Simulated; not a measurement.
# GaAs: the cost of one run

Program: an electronic-structure code. Level of theory: DFT PBE+D3(BJ), scalar-relativistic, plane waves, PAW. These are calculated values, not measurements.

9 further runs of the same task are left out: 9 set aside as unsound or not needed. Runs told in other sessions of the task aren't counted.

## Step 1: The system as given

It takes space group P3m1 (No. 156, trigonal). The conventional cell has a = 4.024 Å, b = 4.024 Å, c = 18.675 Å, α = 90.00°, β = 90.00°, γ = 120.00°. Around Ga (site symmetry 3m) lie 3 As at 2.40 Å. Around As (site symmetry 3m) lie 3 Ga at 2.40 Å.

As a file:

```xyz
4
Lattice="4.0242 0.0000 0.0000 -2.0121 3.4850 0.0000 0.0000 0.0000 18.6752" Properties=species:S:1:pos:R:3 pbc="T T T"
Ga    0.0000    2.3233    5.0876
As    2.0121    1.1617    4.5000
Ga    2.0121    1.1617    9.6152
As    0.0000    2.3233    9.0276
```

This is the geometry of the first run shown, built on a cell relaxed beforehand with the same method.

## Step 2: What is varied

Atoms count from 1 in the order of the input.

The upper layer of a bilayer is slid over the lower one; relaxed at each slide: the heights of all atoms; the origin of the map has As4 above Ga1.

First coordinate, slide of the upper layer along the first cell vector, from As4 above Ga1: 9 values from 0.000 to 0.889, periodic. Second coordinate, slide of the upper layer along the second cell vector, from As4 above Ga1: 9 values from 0.000 to 0.889, periodic.

Relaxed at each point: the heights of all atoms. Points are written as (first, second).

The two vectors of the plane (Å): (4.024, 0.000, 0.000); (-2.012, 3.485, 0.000).

## Step 3: The run at (0/9, 0/9) of the map's two axes

Input file input.yaml:

```yaml
crystal:
  lattice:
    - [4.0241507803, 0.0, 0.0]
    - [-2.0120753902, 3.4850168044, 0.0]
    - [0.0, 0.0, 18.6752061101]
  atoms:
    - { symbol: Ga, position: [0.3333333333, 0.6666666667, 0.2724255371] }
    - { symbol: As, position: [0.6666666667, 0.3333333333, 0.240961196] }
    - { symbol: Ga, position: [0.6666666667, 0.3333333333, 0.514864792] }
    - { symbol: As, position: [0.3333333333, 0.6666666667, 0.4834004509] }
basis:
  ecutwfc: 420
kpoints:
  mp_grid: { grid: [9, 9, 1] }
hamiltonian:
  xc: pbe
  pseudopotentials: { kind: paw, paw: { folder: soft_1 } }
  dispersion: d3bj
scf:
  occupations: { method: gaussian, width: 0.05 }
output:
  forces: true
  eigenvalues: true
relax:
  adjacent_minimum: "off"
  f_tol: 0.003
  max_steps: 20
  constraints: [{ site: 1 }, { sites: [0, 2, 3], fix: xy }]
efield:
  axis: 3
  dipole_correction: true
  ramp_width: 0.04
```

Run with:

```console
$ dft run input.yaml --threads 1 --pin off --max-ram 3072MiB --backend cpu --events-out ev --progress --plain --runs-dir out
```

What time and memory should one allow on 1 thread of Intel Xeon Platinum 8488C (Sapphire Rapids), shared host?

About 71 s, with a peak of 0.52 GiB.
